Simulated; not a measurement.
# NiO (Fm-3m): equation of state, part 4 of 4

Aim: the bulk modulus of NiO (Fm-3m) from energies at several volumes around the relaxed one, with shape and atoms relaxed at each.

DFT PBE+U (U_eff = 6.2 eV on Ni 3d), scalar-relativistic, plane waves, PAW. Earlier steps stand in the parts before.

## (5) Volume × 1.040

Input file input.yaml:

```yaml
crystal:
  lattice:
    - [0.0, 1.7636115841, 4.9727161323]
    - [-1.5273324342, -0.881805792, 4.9727161323]
    - [1.5273324342, -0.881805792, 4.9727161323]
  atoms:
    - { symbol: Ni, position: [0.5, -0.5, 0.5], spin: 1.86 }
    - { symbol: O, position: [0.2499999983, 0.2499999983, 0.2499999983] }
    - { symbol: Ni, position: [1.0, 0.0, 1.0], spin: -1.86 }
    - { symbol: O, position: [0.7500000017, 0.7500000017, 0.7500000017] }
basis:
  ecutwfc: 300
  ecutrho_ratio: 4
kpoints:
  mp_grid: { grid: [6, 6, 6] }
hamiltonian:
  xc: pbe
  hubbard:
    sites:
      - { species: Ni, l: d, u_eff: 6.2, starting_ns: start.occupation_matrices }
    ns_hold: { iters: 6 }
scf:
  occupations: { method: gaussian, width: 0.05 }
  lower_state_search: "off"
output:
  forces: true
  stress: true
  eigenvalues: true
  populations: true
magnetization:
  spin_polarized: true
relax:
  f_tol: 0.01
  max_steps: 40
  cell: { stress_tol: 0.1, fix: [volume] }
```

start.occupation_matrices holds the open shells' occupation matrices from the neighbouring geometry.

Run with:

```bash
$ dft run input.yaml --threads 1 --pin off --max-ram 2560MiB --backend cpu --events-out ev --progress --plain --runs-dir out
```

Log:

```text
Warning: basis.ecutwfc = 300 eV is below the records' recommended 420 eV, and the density's cutoff is lower with it unless basis.ecutrho_ratio is high enough to keep the records' density cutoff: compare with a run at a higher cutoff
Warning: basis.ecutrho_ratio = 4 (ecutrho = 1200 eV) is below the records' recommended 1680 eV
Warning: RAYON_NUM_THREADS=1 ignored (pool sized by the plan → 1); use --threads N
basis.fft_grid_basis auto: the FFT boxes are laid along the combinations [[1, 0, -1], [0, 1, -1], [0, 0, 1]] of the cell's own vectors, 3.055, 3.055 and 5.276 Å long. The dense box has 18×18×30 points. Along the cell's own vectors, as sized, it would have 30×30×30, 2.78 times as many. Of the 12 symmetry operations that the crystal satisfies within crystal.symmetry.tolerance (time reversal apart; of a slab, those that keep its plane) the dense box along the cell's own vectors carries 12, and the one as laid loses 8 of those. basis.fft_grid_basis: typed keeps the cell's own vectors: state it where this run's energies or levels are differenced outside the engine with another run's, or held beside a run that keeps those vectors.
Ni: projections on atomic orbitals take those of the free atom [Ne] 3s2 3p6 3d8 4s2, of charge +0.00 (hamiltonian.pseudopotentials.projection_atoms); the dataset's partial waves leave at most 1.6e-6 of an orbital's norm unspanned inside its sphere
O: projections on atomic orbitals take those of the free atom [He] 2s2 2p4, of charge +0.00 (hamiltonian.pseudopotentials.projection_atoms); the dataset's partial waves leave at most 1.9e-8 of an orbital's norm unspanned inside its sphere
hamiltonian.hubbard.sites[].starting_ns: atoms 0, 2 take their starting occupation matrices from start.occupation_matrices, whose run converged (SHA-256 )
Engine: dft, x86_64-unknown-linux-gnu
Pseudopotentials: kind: paw
Pseudopotential: Ni, paw, valence charge 18, recommended cutoff 420 eV (normal), Ni.paw
Pseudopotential: O, paw, valence charge 6, recommended cutoff 420 eV (normal), O.paw
Functional definition: PBE
  parameter kappa = 0.804
  parameter beta = 0.06672455060314922
  exchange = pbe_x(kappa = kappa, mu = beta*pi^2/3)
  correlation = pbe_c(beta = beta)
Crystal: 4 atoms, lattice volume = 40.184 Å³
Basis set: ecut = 300 eV, 501 PW (Γ), FFT grids on a1−a3, a2−a3, a3, exchange–correlation on 36×36×60 points (8 copies of the dense FFT grid, shifted against one another)
Bands: 32, of which v1, the nominal top of the filled ones, is band 24 counted from 1 (23 counted from 0)
Symmetry: 12 space group operations
Space group: R-3m (ITA 166), of the structure as read, at distance tolerance 3.4e-5 Å
Magnetic group: BNS 166.102 (UNI 1332), of the structure as read, at distance tolerance 3.4e-5 Å
k-points: 32 of 216
Non-local potential: Ni, projectors of the file, l = 0: 3, l = 1: 2, l = 2: 3, l = 3: 1
Non-local potential: O, projectors of the file, l = 0: 2, l = 1: 2, l = 2: 1
PAW form: soft (Blöchl's): semilocal exchange-correlation on the pseudo side does not see the compensation charge
PAW one-centre angular grid: Ni, 590 points (default); XC on 64 Gauss nodes
PAW one-centre angular grid: O, 110 points (default); XC on 64 Gauss nodes
Initial density: superposition of atomic densities (chi_scale 0.1, normalization cell, long waves kept (reshape's long-wave potential 0.00 eV rms))
Starting moments: Σ|m| = 3.72 μB on 2 of 4 sites
Starting magnetic order: antiferromagnet; a translation exchanges its spin sublattices: spin-degenerate at every k-point
Initial wavefunctions: pseudopotential atomic-orbital guess
Functional: x = pbe(κ = 0.804, μ = 0.2195149727645171), c = pbe(β = 0.06672455060314922)
WARN: the translation (0.5, 0.5, 0.5) carries every atom to within crystal.symmetry.tolerance of an atom of its element with the starting moment reversed, but both spin channels are solved: site 1 translated lies 5.89e-9 (fractional; 5.07e-8 Å) from site 3 (counted from 0 in this solve's list of atoms, which can differ from the deck's where the deck declares a space group, asks for a supercell or sets defects), and one channel is solved only where every such distance is under 5.68e-14 (fractional). A two-channel solve makes about twice the Hamiltonian applications of a one-channel solve. Where the deck types every atom, coordinates typed digit for digit as the partner's plus the translation, between 0 and 1 (0.2553 and 0.7553), lie under that distance; relaxed ones, or ones converted from Cartesian, may not. crystal.symmetry.spin_inversion_symmetry: false solves both channels without this notice (see the input reference for what else it changes)
SCF iter   1: F=—  HF=-12810.569426 eV  |F-HF|=—  |Δ(HF+E_count)|=         —  Δρ=1.74e-1 (↑1.74e-1 ↓1.74e-1)  dr2=3.02e1  dr2_m=1.93e0  M=-0.000 μB ∫|m|=2.254 μB  β_m=0.30  ethr=3.10e-3  ⟨swp⟩=4.2  Hψ=6894  notcnv=0  defer=2
preconditioner: auto → none  [insulator: Δε(μ)=0.077 eV  Ē_g=14.647 eV  σ=0.050 eV  W_gap=0.70  n_scr=16 (ndim 8)  ℏωp=33.1 eV  f_vac=0.000  D(μ)=0.38/eV (n_scr^D=2)  ε∞_Penn≈6.1]
SCF iter   2: F=—  HF=-12810.103915 eV  |F-HF|=—  |Δ(HF+E_count)|=   4.66e-1  Δρ=1.15e-1 (↑1.15e-1 ↓1.15e-1)  dr2=1.10e1  dr2_m=1.20e0  M=0.000 μB ∫|m|=3.829 μB  β_m=1.00  ethr=3.10e-3  ⟨swp⟩=3.7  Hψ=4976  notcnv=0  defer=192
SCF iter   3: F=—  HF=-12807.403167 eV  |F-HF|=—  |Δ(HF+E_count)|=    2.70e0  Δρ=3.99e-2 (↑3.99e-2 ↓3.99e-2)  dr2=9.93e-1  dr2_m=8.60e-3  M=0.000 μB ∫|m|=3.712 μB  β_m=0.30  ethr=3.10e-3  ⟨swp⟩=3.2  Hψ=4436  notcnv=0  defer=212
SCF iter   4: F=—  HF=-12807.850230 eV  |F-HF|=—  |Δ(HF+E_count)|=   4.47e-1  Δρ=3.27e-2 (↑3.27e-2 ↓3.27e-2)  dr2=8.99e-1  dr2_m=6.96e-2  M=0.000 μB ∫|m|=3.492 μB  β_m=0.30  ethr=2.07e-3  ⟨swp⟩=2.0  Hψ=3730  notcnv=0  defer=226
SCF iter   5: F=—  HF=-12807.946486 eV  |F-HF|=—  |Δ(HF+E_count)|=   9.63e-2  Δρ=1.18e-2 (↑1.18e-2 ↓1.18e-2)  dr2=1.68e-1  dr2_m=1.64e-3  M=0.000 μB ∫|m|=3.683 μB  β_m=1.00  ethr=1.87e-3  ⟨swp⟩=2.9  Hψ=3618  notcnv=0  defer=218
SCF iter   6: F=—  HF=-12808.013675 eV  |F-HF|=—  |Δ(HF+E_count)|=   6.72e-2  Δρ=2.95e-3 (↑2.95e-3 ↓2.95e-3)  dr2=1.09e-2  dr2_m=6.19e-4  M=0.000 μB ∫|m|=3.659 μB  β_m=0.30  ethr=3.49e-4  ⟨swp⟩=2.1  Hψ=2846  notcnv=0  defer=224
SCF iter   7: F=—  HF=-12808.068879 eV  |F-HF|=—  |Δ(HF+E_count)|=   5.52e-2  Δρ=1.88e-3 (↑1.88e-3 ↓1.88e-3)  dr2=3.79e-3  dr2_m=3.49e-4  M=0.000 μB ∫|m|=3.658 μB  β_m=0.30  ethr=2.26e-5  ⟨swp⟩=2.7  Hψ=3190  notcnv=0  defer=224
Mixer restart at iter 7: flushing history
SCF iter   8: F=—  HF=-12808.096612 eV  |F-HF|=—  |Δ(HF+E_count)|=         —  Δρ=8.66e-4 (↑8.66e-4 ↓8.64e-4)  dr2=1.78e-6  dr2_m=2.75e-4  M=0.000 μB ∫|m|=3.653 μB  β_m=0.30  ethr=7.89e-6  ⟨swp⟩=2.0  Hψ=2712  notcnv=0  defer=224
SCF iter   9: F=—  HF=-12808.110499 eV  |F-HF|=—  |Δ(HF+E_count)|=   1.39e-2  Δρ=5.19e-4 (↑5.19e-4 ↓5.19e-4)  dr2=2.15e-5  dr2_m=9.28e-5  M=0.000 μB ∫|m|=3.656 μB  β_m=0.30  ethr=3.70e-9  ⟨swp⟩=3.0  Hψ=4854  notcnv=0  defer=224
SCF iter  10: F=—  HF=-12808.117453 eV  |F-HF|=—  |Δ(HF+E_count)|=   6.95e-3  Δρ=3.47e-4 (↑3.47e-4 ↓3.47e-4)  dr2=4.39e-5  dr2_m=3.25e-5  M=0.000 μB ∫|m|=3.657 μB  β_m=0.30  ethr=3.70e-9  ⟨swp⟩=3.7  Hψ=4748  notcnv=0  defer=224
Mixer restart at iter 10: flushing history
spin-set hold released at iteration 10 (site moments contracting): the magnetisation degrees of freedom join the quasi-Newton model from the next iteration; the mixer history was flushed
SCF iter  11: F=—  HF=-12808.120930 eV  |F-HF|=—  |Δ(HF+E_count)|=   3.48e-3  Δρ=2.17e-4 (↑2.17e-4 ↓2.17e-4)  dr2=3.97e-6  dr2_m=1.58e-5  M=0.000 μB ∫|m|=3.658 μB  β_m=0.65  ethr=3.70e-9  ⟨swp⟩=3.1  Hψ=4176  notcnv=0  defer=224
SCF iter  12: F=—  HF=-12808.124547 eV  |F-HF|=—  |Δ(HF+E_count)|=   3.62e-3  Δρ=6.63e-4 (↑6.63e-4 ↓6.62e-4)  dr2=4.81e-4  dr2_m=2.52e-5  M=0.000 μB ∫|m|=3.663 μB  β_m=0.46  ethr=3.70e-9  ⟨swp⟩=3.0  Hψ=5016  notcnv=0  defer=224
SCF iter  13: F=—  HF=-12808.124446 eV  |F-HF|=—  |Δ(HF+E_count)|=   1.02e-4  Δρ=1.37e-4 (↑1.37e-4 ↓1.37e-4)  dr2=2.32e-6  dr2_m=6.26e-6  M=0.000 μB ∫|m|=3.661 μB  β_m=0.73  ethr=3.70e-9  ⟨swp⟩=3.0  Hψ=4200  notcnv=0  defer=224
SCF iter  14: F=—  HF=-12808.124451 eV  |F-HF|=—  |Δ(HF+E_count)|=   5.70e-6  Δρ=6.75e-5 (↑6.75e-5 ↓6.74e-5)  dr2=2.80e-6  dr2_m=9.10e-7  M=0.000 μB ∫|m|=3.661 μB  β_m=0.86  ethr=3.70e-9  ⟨swp⟩=2.1  Hψ=3198  notcnv=0  defer=224
SCF iter  15: F=-12808.124451 eV  HF=-12808.124451 eV  |F-HF|=2.76e-9  |Δ(HF+E_count)|=   2.06e-9  Δρ=2.77e-6 (↑2.77e-6 ↓2.66e-6)  dr2=4.22e-9  dr2_m=1.14e-9  M=0.000 μB ∫|m|=3.661 μB  ethr=2.08e-10  ⟨swp⟩=6.8  Hψ=9071  notcnv=0
SCF 1 converged in 15 iterations: F = -12808.124451 eV  dr2 = 4.22e-9
relax step   1: F+E_penalty+E_count = -12808.12445123 eV  Δ(F+E_penalty+E_count) = +0.000e0 eV  max|allowed force component| = 3.739e-7 eV/Å  Δτ_max = 0.0000 Å  P = -5.677 GPa  Ω = 40.184 Å³  fix = [volume]  reactions: volume -5.677 GPa  (15 SCF iters, dr2 threshold 1.00e-7 eV, accepted)
[... 20 lines left out ...]
relax step   2: F+E_penalty+E_count = -12808.12438367 eV  Δ(F+E_penalty+E_count) = +6.756e-5 eV  max|allowed force component| = 1.131e-6 eV/Å  Δτ_max = 0.0000 Å  P = -5.677 GPa  Ω = 40.184 Å³  energy of the carried Pulay correction = -2.991e-5 eV  fix = [volume]  (12 SCF iters, dr2 threshold 1.00e-7 eV, rejected (line search))
[... 18 lines left out ...]
relax step   3: F+E_penalty+E_count = -12808.12445719 eV  Δ(F+E_penalty+E_count) = -5.964e-6 eV  max|allowed force component| = 1.277e-8 eV/Å  Δτ_max = 0.0000 Å  P = -5.676 GPa  Ω = 40.184 Å³  energy of the carried Pulay correction = -1.064e-5 eV  fix = [volume]  reactions: volume -5.676 GPa  (13 SCF iters, accepted)
[... 17 lines left out ...]
relax step   4: F+E_penalty+E_count = -12808.13183388 eV  Δ(F+E_penalty+E_count) = -7.377e-3 eV  max|allowed force component| = 5.328e-7 eV/Å  Δτ_max = 0.0000 Å  P = -5.702 GPa  Ω = 40.184 Å³  fix = [volume]  reactions: volume -5.702 GPa  stress off target by 6.22e-2 GPa on what of the cell is left free  SCF on the basis re-selected at this cell (its energy is not comparable with the rows above)  (12 SCF iters)
basis re-selected at this cell: Δ(F+E_penalty+E_count) = -7.377e-3 eV, ΔP = -0.025 GPa vs the last step (what re-selecting the basis moved, of the pressure what is left beyond the Pulay correction that the steps carried, after the strain that the cell walked since its last selection, with what the two solves' SCF thresholds leave and, on support functions, any second-order correction that the steps lacked; it is no measure of the basis error at this ecutwfc). This SCF's stress stands 6.22e-2 GPa from its target on what of the cell is left free (relax.cell.stress_tol is 1.00e-1 GPa) and its largest allowed force component is 5.33e-7 eV/Å (relax.f_tol is 1.00e-2 eV/Å): within both
SCF converged after 12 iterations
Magnetization: 0.0000 μB (24.0000 up, 24.0000 down)
Absolute magnetization: 3.6573 μB (∫|ρ↑−ρ↓|, with the PAW one-centre terms)
Spin contamination: 1.9404 ħ² per cell (⟨S²⟩ above its minimum at these occupations)
Per-site moments (μB) at R_I (Å): [(1.6987509018597247, 0.8900649143978279), (-3.274030173347167e-8, 0.8900649143978279), (-1.6987508436458265, 0.8900649271108293), (-3.274030117986845e-8, 0.8900649143978286)]
Free energy (F): -12808.131834 eV
Harris-Foulkes:  -12808.131834 eV  (|F-HF|=1.82e-12)
Internal energy: -12808.131834 eV  (E = F + TS)
E sigma→0 (E₀):  -12808.131834 eV
Fermi energy:    12.395702 eV
--- Per-component energies (eV) ---
  E_band       = -802.220608
  E_kinetic    = 902.224778
  E_local      = -8315.818579  (includes V_loc(G=0)·N_el)
  E_nonlocal   = 1388.137626
  E_hartree    = 3410.772720
  E_xc         = -311.820295
  E_vxc        = -399.720355  (∫ρ·V_xc dr)
  E_hubbard    = 1.578309  (on-site DFT+U / exact-exchange correction)
  E_vhub       = -48.050493  (the Hubbard potential's part of the band-sum identity)
  E_paw        = -3590.309311  (= ΣΔE_a)
  E_vpaw       = -1150.542185  (= ΣTr[D̂ρ^β])
  E_aug_tail   = 0.003050  (compensation charges beyond the density's cutoff)
  E_ewald      = -6292.900132
  E_smearing   = -0.000000  (= −TS)
  E_closure    = -0.000000  (closes the sum)
  Σ components = -12808.131834   (vs F -12808.131834, Δ=0.00e0)
--- Specified on-site occupations, and those of the state reported ---
  electrons in the specified blocks: 16.5273 specified, 16.5184 found
  site 0 (l=d) ↓: largest change of an orbital's occupation 0.0027; electrons 3.2751 specified, 3.2701 found; spectral distance 0.0038
  site 2 (l=d) ↑: largest change of an orbital's occupation 0.0027; electrons 3.2751 specified, 3.2701 found; spectral distance 0.0038
  site 2 (l=d) ↓: largest change of an orbital's occupation 0.0002; electrons 4.9886 specified, 4.9891 found; spectral distance 0.0003
  site 0 (l=d) ↑: largest change of an orbital's occupation 0.0002; electrons 4.9886 specified, 4.9891 found; spectral distance 0.0003
--- Forces (eV/Å), atoms counted from 1 ---
  atom   1  Ni     0.00000000     0.00000000    -0.00000000
  atom   2  O      0.00000000     0.00000000     0.00000053
  atom   3  Ni     0.00000000     0.00000000     0.00000000
  atom   4  O     -0.00000000    -0.00000000    -0.00000053
  max |Σ_I F_I| component: 1.10e-24 eV/Å
--- Stress (GPa, compression-positive) ---
       -5.732914      -0.000000       0.000000
       -0.000000      -5.732914       0.000000
        0.000000       0.000000      -5.639561
  P = ⅓ Tr σ = -5.7018 GPa (-57.018 kbar)
--- Band table (eV; the first three rows and the last of 64) ---
  k-point 0 ↑: bands = ["-92.8431", "-90.6443", "-53.1814", "-53.1754", "-53.1754", "-51.0373", "-51.0280", "-51.0280", "-6.5640", "-5.3715", "4.4630", "4.9412", "4.9412", "6.4190", "6.4190", "6.6939", "7.4586", "7.4586", "8.8256", "10.4467", "10.4467", "10.4480", "10.4480", "10.4661", "13.6311", "15.1409", "15.1409", "17.8965", "21.9183", "25.9187", "25.9187", "29.8660"]
[... 3 lines left out ...]
Occupation matrices written to <dir>
--- Relaxed structure (3 steps of the walk, 2 accepted, 1 SCFs on fresh bases) ---
  F+E_penalty+E_count = -12808.13183388 eV   max|allowed force component| = 5.328e-7 eV/Å   (the final SCF, on the basis selected at the relaxed cell)
  cell:  # Å, volume = 40.1838 Å³
    - [6.611018248624349e-35, 1.7632230503744912, 4.974907892073763]
    - [-1.5269959541481581, -0.8816115251622346, 4.974907892082628]
    - [1.5269959541481581, -0.8816115251622346, 4.974907892082628]
  atoms:
    - { symbol: Ni, position: [0.5, -0.5, 0.5] }
    - { symbol: O, position: [0.24999999820873217, 0.24999999820873214, 0.24999999820873214] }
    - { symbol: Ni, position: [1.0, -1.1102230246251565e-16, 0.9999999999999999] }
    - { symbol: O, position: [0.7500000017912679, 0.7500000017912677, 0.7500000017912677] }
--- Löwdin populations: 4 sites ---
  site symbol       q [e]    m [muB]
     0     Ni     16.8004     1.6935
     1      O      7.0858    -0.0000
     2     Ni     16.8004    -1.6935
     3      O      7.0858    -0.0000
  spilling = 0.004741 (of n_electrons = 48.000000)
```

It took 36 s on 1 thread of Intel Xeon Platinum 8259CL at 2.50GHz (Skylake/Cascade Lake), shared host; peak memory 0.41 GiB.

The steps of the relaxation:

| step | energy from step 1 (meV/atom) | largest force component (eV/Å) | pressure (GPa) | volume (Å³/atom) |
| --- | --- | --- | --- | --- |
| 1 | 0.0 | 0.000 | -5.68 | 10.046 |
| 2 | 0.0 | 0.000 | -5.68 | 10.046 |
| 3 | 0.0 | 0.000 | -5.68 | 10.046 |
| 4 | -1.8 | 0.000 | -5.70 | 10.046 |

Step 1 is the start. Step 2 was tried and not accepted. Step 4 repeats the geometry before it on a plane-wave basis chosen anew for the final cell, which shifts the energy by -1.8 meV/atom. The run keeps the 12 symmetry operations that it found, so it can't reach a distortion that breaks them.

Read off: volume 10.046 Å³/atom, pressure -5.70 GPa, gap on the mesh 2.47 eV, moments in the atoms' spheres Ni 1.70, -1.70 μB.

## (6) The fit

Energies have the smearing extrapolated to zero and count from the lowest point.

| volume (Å³/atom) | energy (meV/atom) | pressure (GPa) | gap (eV) | moment of atom 1 (μB) |
| --- | --- | --- | --- | --- |
| 9.273 | 8.25 | 7.39 | 3.00 | 1.67 |
| 9.466 | 0.00 | 3.45 | 2.86 | 1.68 |
| 9.660 | 3.54 | 0.01 | 2.70 | 1.69 |
| 9.853 | 4.02 | -2.77 | 2.59 | 1.69 |
| 10.046 | 5.07 | -5.70 | 2.47 | 1.70 |

volume (Å³/atom), energy (meV/atom) and a bar:
```
     9.27        8.2 ##############################
     9.47        0.0 
     9.66        3.5 #############
     9.85        4.0 ###############
    10.05        5.1 ##################
```

## (7) What came out

This closing draws on all 4 parts.

```
quantity                    value
     fit  poor, no modulus quoted
```

What this shows: These are values at 0 K without zero-point motion. With a Hubbard U or exact exchange the result depends on the state in which the open shell ends, and a lower one can't be excluded.

These runs use a low cutoff (300 eV) and a coarse mesh on purpose, to show what cheap settings give: their numbers aren't properties of the material.
